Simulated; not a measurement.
# ScAlN2: what a guessed cell relaxes into, part 3 of 3

Where does this trial cell of ScAlN2 go when cell and atoms are let free?

DFT PBE, scalar-relativistic, plane waves, PAW.

### 6 Changing settings: dispersion d4, hubbard.sites [{species: Sc, l: d, u_eff: 4.0}], hubbard.double_counting fll

Input file input.yaml:

```yaml
crystal:
  lattice:
    - [0.0, 4.6930009023, 4.6930009023]
    - [4.6930009023, 0.0, 4.6930009023]
    - [4.6930009023, 4.6930009023, 0.0]
  atoms:
    - { symbol: Sc, position: [0.5, 0.5, 0.5] }
    - { symbol: Sc, position: [0.75, 0.75, 0.75] }
    - { symbol: Al, position: [0.25, 0.25, 0.25] }
    - { symbol: Al, position: [0.0, 0.0, 0.0] }
    - { symbol: "N", position: [0.625, 0.625, 0.625], spin: 0.88 }
    - { symbol: "N", position: [0.625, 0.625, 0.125], spin: 0.88 }
    - { symbol: "N", position: [0.625, 0.125, 0.625], spin: 0.88 }
    - { symbol: "N", position: [0.125, 0.625, 0.625], spin: 0.88 }
basis:
  ecutwfc: 420
kpoints:
  mp_grid: { grid: [8, 8, 8] }
hamiltonian:
  xc: pbe
  dispersion: d4
  hubbard: { sites: [{ species: Sc, l: d, u_eff: 4.0 }], double_counting: fll }
scf:
  occupations: { method: gaussian, width: 0.1 }
output:
  forces: true
  eigenvalues: true
  stress: true
magnetization:
  spin_polarized: true
```

Launch:

```sh
$ dft run input.yaml --threads 1 --pin off --max-ram 2560MiB --backend cpu --events-out ev --progress --plain --runs-dir out
```

What it wrote:

```text
Warning: RAYON_NUM_THREADS=1 ignored (pool sized by the plan → 1); use --threads N
Sc: projections on atomic orbitals take those of the free atom [Ne] 3s2 3p6 3d1 4s2, of charge +0.00 (hamiltonian.pseudopotentials.projection_atoms); the dataset's partial waves leave at most 3.7e-7 of an orbital's norm unspanned inside its sphere
Al: projections on atomic orbitals take those of the free atom [Ne] 3s2 3p1, of charge +0.00 (hamiltonian.pseudopotentials.projection_atoms); the dataset's partial waves leave at most 3.3e-8 of an orbital's norm unspanned inside its sphere
N: projections on atomic orbitals take those of the free atom [He] 2s2 2p3, of charge +0.00 (hamiltonian.pseudopotentials.projection_atoms); the dataset's partial waves leave at most 9.3e-9 of an orbital's norm unspanned inside its sphere
Engine: dft, aarch64-unknown-linux-gnu
Pseudopotentials: kind: paw
Pseudopotential: Sc, paw, valence charge 11, recommended cutoff 420 eV (normal), Sc.paw
Pseudopotential: Al, paw, valence charge 3, recommended cutoff 420 eV (normal), Al.paw
Pseudopotential: N, paw, valence charge 5, recommended cutoff 420 eV (normal), N.paw
Functional definition: PBE
  parameter kappa = 0.804
  parameter beta = 0.06672455060314922
  exchange = pbe_x(kappa = kappa, mu = beta*pi^2/3)
  correlation = pbe_c(beta = beta)
Crystal: 8 atoms, lattice volume = 206.720 Å³
Basis set: ecut = 420 eV, 4015 PW (Γ), exchange–correlation on 90×90×90 points (8 copies of the dense FFT grid, shifted against one another)
Bands: 34, of which v1, the nominal top of the filled ones, is band 24 counted from 1 (23 counted from 0)
Symmetry: 48 space group operations
Space group: Fd-3m (ITA 227), of the structure as read, at distance tolerance 5.9e-5 Å
Magnetic group: BNS 227.128 (UNI 1630), of the structure as read, at distance tolerance 5.9e-5 Å
k-points: 29 of 512
Non-local potential: Sc, projectors of the file, l = 0: 3, l = 1: 2, l = 2: 3, l = 3: 1
Non-local potential: Al, projectors of the file, l = 0: 2, l = 1: 2, l = 2: 1
Non-local potential: N, projectors of the file, l = 0: 2, l = 1: 2, l = 2: 1
PAW form: soft (Blöchl's): semilocal exchange-correlation on the pseudo side does not see the compensation charge
PAW one-centre angular grid: Sc, 590 points (default); XC on 64 Gauss nodes
PAW one-centre angular grid: Al, 110 points (default); XC on 64 Gauss nodes
PAW one-centre angular grid: N, 110 points (default); XC on 64 Gauss nodes
Initial density: superposition of atomic densities (chi_scale 0.1, normalization cell, long waves kept (reshape's long-wave potential 0.03 eV rms))
Starting moments: Σ|m| = 3.52 μB on 4 of 8 sites
Initial wavefunctions: pseudopotential atomic-orbital guess
Functional: x = pbe(κ = 0.804, μ = 0.2195149727645171), c = pbe(β = 0.06672455060314922)
SCF iter   1: F=—  HF=-6876.815951 eV  |F-HF|=—  |Δ(HF+E_count)|=         —  Δρ=4.35e-2 (↑3.07e-2 ↓4.35e-2)  dr2=2.67e1  dr2_m=2.26e-1  M=3.553 μB ∫|m|=3.767 μB  β_m=0.30  ethr=3.10e-3  ⟨swp⟩=5.2  Hψ=8163  notcnv=0
preconditioner: auto → Kerker (q_TF=auto, 2.139 Å⁻¹)  [metal: Δε(μ)=0.035 eV  Ē_g=7.800 eV  σ=0.100 eV  W_gap=0.19  n_scr=26 (ndim 8)  ℏωp=14.6 eV  f_vac=0.000  D(μ)=7.00/eV (n_scr^D=58)]
spin=Collinear: Kerker preconditioning applied to the charge; magnetization (m = ρ↑ − ρ↓) channel mixes plain (no charge-response kernel on spin).
SCF iter   2: F=—  HF=-6873.874660 eV  |F-HF|=—  |Δ(HF+E_count)|=    2.94e0  Δρ=2.72e-2 (↑1.71e-2 ↓2.72e-2)  dr2=8.09e0  dr2_m=1.58e-1  M=3.740 μB ∫|m|=3.867 μB  β_m=1.00  ethr=3.10e-3  ⟨swp⟩=2.9  Hψ=3931  notcnv=0  defer=215
SCF iter   3: F=—  HF=-6872.510423 eV  |F-HF|=—  |Δ(HF+E_count)|=    1.36e0  Δρ=1.32e-2 (↑1.22e-2 ↓1.32e-2)  dr2=3.13e0  dr2_m=2.83e-2  M=3.955 μB ∫|m|=4.153 μB  β_m=1.00  ethr=3.10e-3  ⟨swp⟩=3.7  Hψ=4343  notcnv=0  defer=202
SCF iter   4: F=—  HF=-6871.678941 eV  |F-HF|=—  |Δ(HF+E_count)|=   8.31e-1  Δρ=8.06e-3 (↑6.38e-3 ↓8.06e-3)  dr2=3.10e-1  dr2_m=1.38e-2  M=3.989 μB ∫|m|=4.596 μB  β_m=1.00  ethr=3.10e-3  ⟨swp⟩=3.9  Hψ=4216  notcnv=0  defer=122
SCF iter   5: F=—  HF=-6871.686410 eV  |F-HF|=—  |Δ(HF+E_count)|=   7.47e-3  Δρ=4.78e-3 (↑4.78e-3 ↓2.30e-3)  dr2=2.19e-1  dr2_m=4.64e-3  M=4.000 μB ∫|m|=4.689 μB  β_m=1.00  ethr=6.46e-4  ⟨swp⟩=2.4  Hψ=4181  notcnv=0  defer=122
SCF iter   6: F=—  HF=-6871.668005 eV  |F-HF|=—  |Δ(HF+E_count)|=   1.84e-2  Δρ=2.60e-3 (↑2.60e-3 ↓1.07e-3)  dr2=3.08e-2  dr2_m=2.51e-3  M=4.000 μB ∫|m|=4.806 μB  β_m=1.00  ethr=4.56e-4  ⟨swp⟩=1.5  Hψ=2010  notcnv=0  defer=122
SCF iter   7: F=—  HF=-6871.681072 eV  |F-HF|=—  |Δ(HF+E_count)|=   1.31e-2  Δρ=1.17e-3 (↑9.06e-4 ↓1.17e-3)  dr2=5.92e-3  dr2_m=7.08e-4  M=4.000 μB ∫|m|=4.902 μB  β_m=0.30  ethr=6.41e-5  ⟨swp⟩=2.5  Hψ=3284  notcnv=0  defer=119
Mixer restart at iter 7: flushing history
spin-set hold released at iteration 7 (site moments contracting): the magnetisation degrees of freedom join the quasi-Newton model from the next iteration; the mixer history was flushed
SCF iter   8: F=—  HF=-6871.688394 eV  |F-HF|=—  |Δ(HF+E_count)|=   7.32e-3  Δρ=7.87e-4 (↑7.54e-4 ↓7.87e-4)  dr2=2.41e-3  dr2_m=5.16e-4  M=4.000 μB ∫|m|=4.912 μB  β_m=0.64  ethr=1.23e-5  ⟨swp⟩=2.1  Hψ=2361  notcnv=0  defer=119
SCF iter   9: F=—  HF=-6871.697517 eV  |F-HF|=—  |Δ(HF+E_count)|=   9.12e-3  Δρ=4.14e-4 (↑1.74e-4 ↓4.14e-4)  dr2=8.04e-4  dr2_m=7.19e-5  M=4.000 μB ∫|m|=4.949 μB  β_m=0.63  ethr=5.01e-6  ⟨swp⟩=2.0  Hψ=2797  notcnv=0  defer=119
SCF iter  10: F=—  HF=-6871.697807 eV  |F-HF|=—  |Δ(HF+E_count)|=   2.90e-4  Δρ=1.31e-4 (↑1.31e-4 ↓1.13e-4)  dr2=7.41e-5  dr2_m=1.71e-5  M=4.000 μB ∫|m|=4.956 μB  β_m=0.82  ethr=1.67e-6  ⟨swp⟩=2.4  Hψ=2639  notcnv=0  defer=119
SCF iter  11: F=—  HF=-6871.697911 eV  |F-HF|=—  |Δ(HF+E_count)|=   1.04e-4  Δρ=2.53e-5 (↑2.53e-5 ↓2.35e-5)  dr2=6.78e-6  dr2_m=1.43e-7  M=4.000 μB ∫|m|=4.961 μB  β_m=0.90  ethr=1.54e-7  ⟨swp⟩=2.0  Hψ=2643  notcnv=0  defer=119
SCF iter  12: F=—  HF=-6871.697916 eV  |F-HF|=—  |Δ(HF+E_count)|=   5.67e-6  Δρ=1.13e-5 (↑6.23e-6 ↓1.13e-5)  dr2=1.18e-6  dr2_m=5.23e-8  M=4.000 μB ∫|m|=4.962 μB  β_m=0.95  ethr=1.41e-8  ⟨swp⟩=2.3  Hψ=2831  notcnv=0  defer=119
SCF iter  13: F=-6871.697917 eV  HF=-6871.697917 eV  |F-HF|=5.65e-9  |Δ(HF+E_count)|=   4.74e-7  Δρ=2.06e-6 (↑2.06e-6 ↓1.59e-6)  dr2=5.32e-8  dr2_m=2.59e-9  M=4.000 μB ∫|m|=4.961 μB  ethr=2.08e-10  ⟨swp⟩=15.9  Hψ=11898  notcnv=0
SCF 1 converged in 13 iterations: F = -6871.697917 eV  dr2 = 5.32e-8
SCF converged after 13 iterations
Magnetization: 4.0000 μB (26.0000 up, 22.0000 down)
Absolute magnetization: 4.9664 μB (∫|ρ↑−ρ↓|, with the PAW one-centre terms)
Spin contamination: 0.2344 ħ² per cell (⟨S²⟩ above its minimum at these occupations)
Per-site moments (μB) at R_I (Å): [(-0.016617989701514443, 0.8382532127836129), (-0.016617989701514558, 0.8382532127836129), (-0.13598148892599812, 1.6051326981657452), (-0.1359814889259989, 1.6051326981657452), (0.8119286957117638, 0.8382532127836129), (0.8119286957117645, 0.8382532127836129), (0.8119286957117635, 0.8382532127836129), (0.8119286957117631, 0.8382532127836129)]
Free energy (F): -6871.697917 eV
Harris-Foulkes:  -6871.697917 eV  (|F-HF|=5.65e-9)
Internal energy: -6871.671468 eV  (E = F + TS)
E sigma→0 (E₀):  -6871.684692 eV
Entropy (-TS):   -0.026449 eV (-3.306 meV/atom)
Fermi energy:    2.013959 eV
--- Per-component energies (eV) ---
  E_band       = -534.418165
  E_kinetic    = 1061.747587
  E_local      = -4600.075674  (includes V_loc(G=0)·N_el)
  E_nonlocal   = 370.832103
  E_hartree    = 1771.117990
  E_xc         = -515.581644
  E_vxc        = -603.443624  (∫ρ·V_xc dr)
  E_hubbard    = 4.933180  (on-site DFT+U / exact-exchange correction)
  E_vhub       = 3.981217  (the Hubbard potential's part of the band-sum identity)
  E_paw        = -3349.821525  (= ΣΔE_a)
  E_vpaw       = -309.684764  (= ΣTr[D̂ρ^β])
  E_aug_tail   = 0.000379  (compensation charges beyond the density's cutoff)
  E_ewald      = -1612.928231
  E_disp       = -1.895634  (pairwise vdW)
  E_smearing   = -0.026449  (= −TS)
  E_closure    = 0.000000  (closes the sum)
  Σ components = -6871.697917   (vs F -6871.697917, Δ=0.00e0)
--- Forces (eV/Å), atoms counted from 1 ---
  atom   1  Sc    -0.00000000     0.00000000     0.00000000
  atom   2  Sc    -0.00000000    -0.00000000    -0.00000000
  atom   3  Al    -0.00000000    -0.00000000     0.00000000
  atom   4  Al    -0.00000000    -0.00000000    -0.00000000
  atom   5  N     -0.00000000     0.00000000    -0.00000000
  atom   6  N      0.00000000     0.00000000    -0.00000000
  atom   7  N      0.00000000     0.00000000     0.00000000
  atom   8  N      0.00000000     0.00000000    -0.00000000
  max |Σ_I F_I| component: 9.25e-18 eV/Å
--- Stress (GPa, compression-positive) ---
        0.525964       0.000000       0.000000
        0.000000       0.525964      -0.000000
        0.000000      -0.000000       0.525964
  P = ⅓ Tr σ = 0.5260 GPa (5.260 kbar)
--- Band table (eV; the first three rows and the last of 58) ---
  k-point 0 ↑: bands = ["-45.5052", "-45.5016", "-24.2777", "-24.2777", "-24.2777", "-24.2203", "-24.2203", "-24.2203", "-10.5765", "-9.8329", "-9.8329", "-9.8329", "-2.0662", "-0.5639", "0.1080", "0.1080", "0.1363", "0.1363", "0.1363", "0.2040", "0.9740", "0.9740", "0.9740", "1.6408", "1.6408", "1.6408", "3.3162", "3.3162", "3.3162", "5.3693", "5.3693", "5.3693", "7.3301", "7.3301"]
  k-point 1 ↑: bands = ["-45.5050", "-45.5016", "-24.2780", "-24.2780", "-24.2766", "-24.2216", "-24.2200", "-24.2200", "-10.5561", "-9.8555", "-9.8333", "-9.8333", "-2.0737", "-0.6035", "0.0949", "0.0949", "0.1644", "0.1703", "0.1703", "0.2215", "0.9413", "0.9747", "0.9747", "1.5747", "1.5747", "1.6415", "3.3700", "3.3700", "3.4900", "5.1410", "5.3501", "5.3501", "7.3985", "7.3985"]
  k-point 2 ↑: bands = ["-45.5045", "-45.5016", "-24.2789", "-24.2789", "-24.2737", "-24.2250", "-24.2192", "-24.2192", "-10.5004", "-9.9171", "-9.8343", "-9.8343", "-2.0855", "-0.7439", "0.0497", "0.0497", "0.1593", "0.2858", "0.2858", "0.4373", "0.8571", "0.9743", "0.9743", "1.4019", "1.4019", "1.6431", "3.4985", "3.4985", "3.7176", "4.9169", "5.3049", "5.3049", "7.5298", "7.5298"]
  k-point 28 ↓: bands = ["-45.5240", "-45.5240", "-24.2889", "-24.2889", "-24.2625", "-24.2625", "-24.2353", "-24.2353", "-8.7400", "-8.7400", "-8.3407", "-8.3407", "-1.8065", "-1.8065", "0.8843", "0.8843", "1.4301", "1.4301", "1.4637", "1.4637", "1.8672", "1.8672", "2.3553", "2.3553", "2.8579", "2.8579", "3.6156", "3.6156", "4.7064", "4.7064", "5.3656", "5.3656", "8.1722", "8.1722"]
Occupation matrices written to <dir>
```

Run time: 35 s. Hardware: 1 thread of Arm Neoverse V2, shared host; peak memory 0.77 GiB.

| run | ending | energy change | pressure (GPa) | gap (eV) | abs. moment (μB) | force (eV/Å) | cycles | time |
| --- | --- | --- | --- | --- | --- | --- | --- | --- |
| step 5 | converged | 0 | 0.0 | 0.00 | 4.81 | 0.00 | - | 55 s |
| variant | converged | +421.6 meV/atom (U changed: no physical gain or loss) (offset of the dispersion model) | 0.5 | 0.00 | 4.97 | 0.00 | 13 | 35 s |

Changing the dispersion term and Hubbard U moves the energy by +421.6 meV/atom, and the pressure goes from 0.0 to 0.5 GPa and the absolute moment goes from 4.81 to 4.97 μB. The U term adds an energy of its own, so the shift says nothing about which run is better.

### 7 Outcome

What follows sums up all 3 parts. Changes of volume or cell count from the first structure of part 1.

| quantity | value |
| --- | --- |
| symmetry at the end (tolerance 0.05 Å) | space group Fd-3m (No. 227) |
| conventional cell | a = 9.386 Å, b = 9.386 Å, c = 9.386 Å, α = 90.00°, β = 90.00°, γ = 90.00° |
| volume | 25.84 Å³/atom |
| energy over the elements (uncorrected; H, N, O, F and Cl as molecules) | +0.95 eV/atom |
| gap on the mesh | none (metal) |
| total moment | 4.00 μB/cell |

What this shows: The space group Fd-3m (No. 227) is kept, and the volume per atom grows by 87.3 % from the first guess. The formation energy is positive, so the separate elements lie lower. No finished test with a distortion of lower symmetry is shown, so the end may be a saddle point. Other magnetic orders were not searched.
